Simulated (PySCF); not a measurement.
**CH3FMgO (SMILES C[O][Mg][F]) at 5 levels**

Aim: a comparison of 5 runs (HF/STO-3G, CAM-B3LYP/6-31G*, wB97X/pcseg-1, B3LYP/def2-SVP, PBE0/def2-SVP) of CH3FMgO. 

The results are computed with PySCF 2.14.0.

### Step 1. The molecule

CH3FMgO: 7 atoms, total charge 0, spin state singlet. As SMILES, `C[O][Mg][F]`. The shape is that of a PBE0-D4/def2-TZVP optimisation.

Bond lengths: C1–O2 1.378 Å, O2–Mg3 1.751 Å, Mg3–F4 1.751 Å, C1–H5 1.099 Å, C1–H6 1.099 Å, C1–H7 1.099 Å. Angles: C1–O2–Mg3 179.9°, O2–Mg3–F4 180.0°, O2–C1–H5 111.7°, O2–C1–H6 111.7°, O2–C1–H7 111.7°, H5–C1–H6 107.2°, H5–C1–H7 107.2°, H6–C1–H7 107.2°.

### Step 2. Energy and gradient at HF/STO-3G (run 1)

start.xyz reads:

```xyz
7
CH3FMgO
C      0.037100     1.151300     0.108000
O      0.003500    -0.219500    -0.025400
Mg    -0.038900    -1.961400    -0.198500
F     -0.081300    -3.703000    -0.371700
H     -0.803400     1.630300    -0.413600
H     -0.017500     1.457700     1.162100
H      0.961800     1.576700    -0.306600
```

calc.py reads:

```python
# C[O][Mg][F]
from pyscf import gto, scf

mol = gto.M(
    atom='start.xyz',
    charge=0,
    max_memory=1860,
    basis='sto-3g',
    verbose=3,
)

hf = scf.RHF(mol)
hf.conv_tol = 1e-10
hf.kernel()
if not hf.converged:
    hf = hf.newton().run(hf.mo_coeff, hf.mo_occ)

etot = hf.e_tot
print('E = %.10f Eh' % etot)
grad = hf.nuc_grad_method().kernel()
dip = hf.dip_moment()
pop, q = hf.mulliken_pop()
```

The run is started by

```sh
$ OMP_NUM_THREADS=1 python calc.py
```

Output:

```text
converged SCF energy = -408.177901017425
E = -408.1779010174 Eh
--------------- RHF gradients ---------------
         x                y                z
0 C     0.0005287880     0.0210865593     0.0021109273
1 O     0.0015028354     0.0615429053     0.0059769979
2 Mg    -0.0001274124    -0.0050098837    -0.0004279434
3 F    -0.0013564777    -0.0557443448    -0.0055525357
4 H     0.0007249737    -0.0073859248    -0.0001112732
5 H    -0.0001122454    -0.0071661653    -0.0017738775
6 H    -0.0011604616    -0.0073231461    -0.0002222954
----------------------------------------------
Dipole moment(X, Y, Z, Debye): -0.00585, -0.24341, -0.02420
 ** Mulliken pop  **
pop of  0 C 1s            1.99227
pop of  0 C 2s            1.16601
pop of  0 C 2px           1.00148
pop of  0 C 2py           0.87462
pop of  0 C 2pz           1.00040
pop of  1 O 1s            1.99722
pop of  1 O 2s            1.74543
pop of  1 O 2px           1.89193
pop of  1 O 2py           1.07131
pop of  1 O 2pz           1.88457
pop of  2 Mg 1s           1.99901
pop of  2 Mg 2s           1.96656
pop of  2 Mg 3s           0.49593
pop of  2 Mg 2px          1.88224
pop of  2 Mg 2py          1.90916
pop of  2 Mg 2pz          1.88249
pop of  2 Mg 3px          0.22762
pop of  2 Mg 3py          0.40359
pop of  2 Mg 3pz          0.22924
pop of  3 F 1s            1.99930
pop of  3 F 2s            1.96106
pop of  3 F 2px           1.95387
pop of  3 F 2py           1.56850
pop of  3 F 2pz           1.95028
pop of  4 H 1s            0.98200
pop of  5 H 1s            0.98195
pop of  6 H 1s            0.98199
 ** Mulliken atomic charges  **
charge of    0C =     -0.03478
charge of    1O =     -0.59047
charge of    2Mg =      1.00417
charge of    3F =     -0.43299
charge of    4H =      0.01800
charge of    5H =      0.01805
charge of    6H =      0.01801
```

It took 2.6 s on 1 thread of Intel Xeon at 2.50GHz (Skylake/Cascade Lake), shared host; peak memory 0.12 GiB.

### Step 3. Energy and gradient at CAM-B3LYP/6-31G(d) (spherical functions) (run 2)

mol.xyz reads:

```xyz
7

C      0.037100     1.151300     0.108000
O      0.003500    -0.219500    -0.025400
Mg    -0.038900    -1.961400    -0.198500
F     -0.081300    -3.703000    -0.371700
H     -0.803400     1.630300    -0.413600
H     -0.017500     1.457700     1.162100
H      0.961800     1.576700    -0.306600
```

run.py reads:

```python
import pyscf.grad
from pyscf import gto, dft

molecule = gto.M(
    atom='mol.xyz',
    basis='6-31g*',
    max_memory=1860,
    verbose=4,
    spin=0,
    charge=0,
)

calc0 = dft.RKS(molecule, xc='cam-b3lyp')
calc0.conv_tol = 1e-10
calc0.grids.level = 5
calc0.kernel()
if not calc0.converged:
    calc0 = calc0.newton().run(calc0.mo_coeff, calc0.mo_occ)

e_tot = calc0.e_tot
print('Final energy', e_tot)
grad = calc0.Gradients().kernel()
calc0.analyze()
```

The run is started by

```sh
$ OMP_NUM_THREADS=1 python run.py
```

Output:

```text
PySCF version 2.14.0

[... 76 lines left out ...]
Final energy -415.05269323779294
[... 25 lines left out ...]
MO #3   energy= -19.1667953263761  occ= 2
[... 8 lines left out ...]
MO #12  energy= -0.499313093317725 occ= 2
[... 8 lines left out ...]
MO #21  energy= 0.0452323263485499 occ= 0
[... 8 lines left out ...]
MO #30  energy= 0.281747495009175  occ= 0
[... 8 lines left out ...]
MO #39  energy= 0.747734648944914  occ= 0
[... 8 lines left out ...]
MO #48  energy= 1.44586993045622   occ= 0
[... 8 lines left out ...]
MO #57  energy= 1.99240441807227   occ= 0
[... 8 lines left out ...]
MO #66  energy= 2.87420051892992   occ= 0
[... 76 lines left out ...]
Dipole moment(X, Y, Z, Debye):  0.03753,  1.53533,  0.15119
```

It took 54 s on 1 thread of Intel Xeon at 2.50GHz (Skylake/Cascade Lake), shared host; peak memory 0.66 GiB.

Run 3 isn't shown in full; the table further down has it.

### Step 4. Energy and forces at B3LYP/def2-SVP (run 4)

mol.xyz: that of step 3 with these lines changed.

```diff
@@ -1,3 +1,3 @@
 7
-
+CH3FMgO
 C      0.037100     1.151300     0.108000
```

input.py reads:

```python
# C[O][Mg][F]
from pyscf import gto, dft

mol = gto.Mole()
mol.atom = 'mol.xyz'
mol.spin = 0
mol.basis = 'def2-svp'
mol.verbose = 4
mol.max_memory = 1860
mol.build()

mf = dft.RKS(mol)
mf.xc = 'b3lyp'
mf.grids.level = 5
mf.conv_tol = 1e-10
mf.kernel()
if not mf.converged:
    mf = mf.newton().run(mf.mo_coeff, mf.mo_occ)

e_tot = mf.e_tot
print('E = %.10f Eh' % e_tot)
grad = mf.nuc_grad_method().kernel()
mf.analyze()
```

The run is started by

```sh
$ OMP_NUM_THREADS=1 python input.py
```

Output:

```text
PySCF version 2.14.0

[... 92 lines left out ...]
Total Energy =                        -414.937964643204737
[... 11 lines left out ...]
MO #5   energy= -3.1404564155488   occ= 2
[... 9 lines left out ...]
MO #15  energy= -0.37433483460413  occ= 2
[... 9 lines left out ...]
MO #25  energy= 0.136874521215971  occ= 0
[... 9 lines left out ...]
MO #35  energy= 0.398962422773946  occ= 0
[... 9 lines left out ...]
MO #45  energy= 1.05355546435097   occ= 0
[... 9 lines left out ...]
MO #55  energy= 1.74284887678408   occ= 0
[... 9 lines left out ...]
MO #65  energy= 2.67177476679257   occ= 0
[... 9 lines left out ...]
MO #75  energy= 3.38062242101895   occ= 0
[... 85 lines left out ...]
Dipole moment(X, Y, Z, Debye):  0.04132,  1.69004,  0.16635
```

Wall time 33 s (1 thread of Intel Xeon at 2.50GHz (Skylake/Cascade Lake), shared host); peak memory 0.74 GiB.

### Step 5. Energy and gradient at PBE0/def2-SVP (run 5)

input.py reads:

```python
# C[O][Mg][F]
import pyscf.grad
from pyscf import gto, dft

molecule = gto.Mole()
molecule.atom = '''
C      0.070109     2.175642     0.204090
O      0.006614    -0.414795    -0.047999
Mg    -0.073510    -3.706509    -0.375111
F     -0.153635    -6.997656    -0.702411
H     -1.518206     3.080821    -0.781591
H     -0.033070     2.754654     2.196051
H      1.817539     2.979531    -0.579390
'''
molecule.basis = 'def2-svp'
molecule.unit = 'bohr'
molecule.verbose = 4
molecule.spin = 0
molecule.max_memory = 1860
molecule.build()

myscf = dft.RKS(molecule)
myscf.xc = 'pbe0'
myscf.grids.level = 5
myscf.conv_tol = 1e-10
myscf.kernel()
if not myscf.converged:
    myscf = myscf.newton().run(myscf.mo_coeff, myscf.mo_occ)

energy = myscf.e_tot
print(f'total energy: {energy:.8f} hartree')
grad = myscf.Gradients().kernel()
dip = myscf.dip_moment()
pop, q = myscf.mulliken_pop()
```

The run is started by

```sh
$ OMP_NUM_THREADS=1 python input.py
```

Output:

```text
PySCF version 2.14.0

[... 74 lines left out ...]
converged SCF energy = -414.582536958141
total energy: -414.58253696 hartree
[... 14 lines left out ...]
Dipole moment(X, Y, Z, Debye):  0.04153,  1.69863,  0.16718
[... 83 lines left out ...]
charge of    6H =      0.01475
```

It took 38 s on 1 thread of Intel Xeon at 2.50GHz (Skylake/Cascade Lake), shared host; peak memory 0.74 GiB.

### Step 6. The series

| run | level | integration grid | energy (Eh) | dipole moment (D) | HOMO energy (eV) | LUMO energy (eV) | wall time |
| --- | --- | --- | --- | --- | --- | --- | --- |
| 1 | HF/STO-3G | – | -408.177901 | 0.24 | -6.14 | 10.35 | 2.6 s |
| 2 | CAM-B3LYP/6-31G* (spherical functions) | 5 | -415.052693 | 1.54 | -8.55 | -0.43 | 54 s |
| 3 | wB97X/pcseg-1 | 5 | -415.022599 | 1.61 | -9.49 | 0.78 | 54 s |
| 4 | B3LYP/def2-SVP | 5 | -414.937965 | 1.70 | -7.11 | -1.67 | 33 s |
| 5 | PBE0/def2-SVP | 5 | -414.582537 | 1.71 | -7.34 | -1.33 | 38 s |

### Step 7. Results

| quantity | value |
| --- | --- |
| run 5: total energy | -414.58254 Eh |
| run 5: dipole moment | 1.71 D |
| run 5: HOMO energy | -7.34 eV |
| run 5: LUMO energy | -1.33 eV |
| run 5: HOMO–LUMO gap | 6.00 eV |
| run 5: largest force on an atom | 0.482 eV/Å |

The dipole moment (its size) runs from 0.24 D (HF/STO-3G) to 1.71 D (PBE0/def2-SVP). The two ends differ in method and basis. The two dipoles point in opposite directions. The HOMO–LUMO gap runs from 5.44 eV (B3LYP/def2-SVP) to 16.49 eV (HF/STO-3G). Totals of different functionals can't be ranked against each other. In run 1 the basis is minimal, so the values are rough. All runs together took 3 min, the longest 54 s.
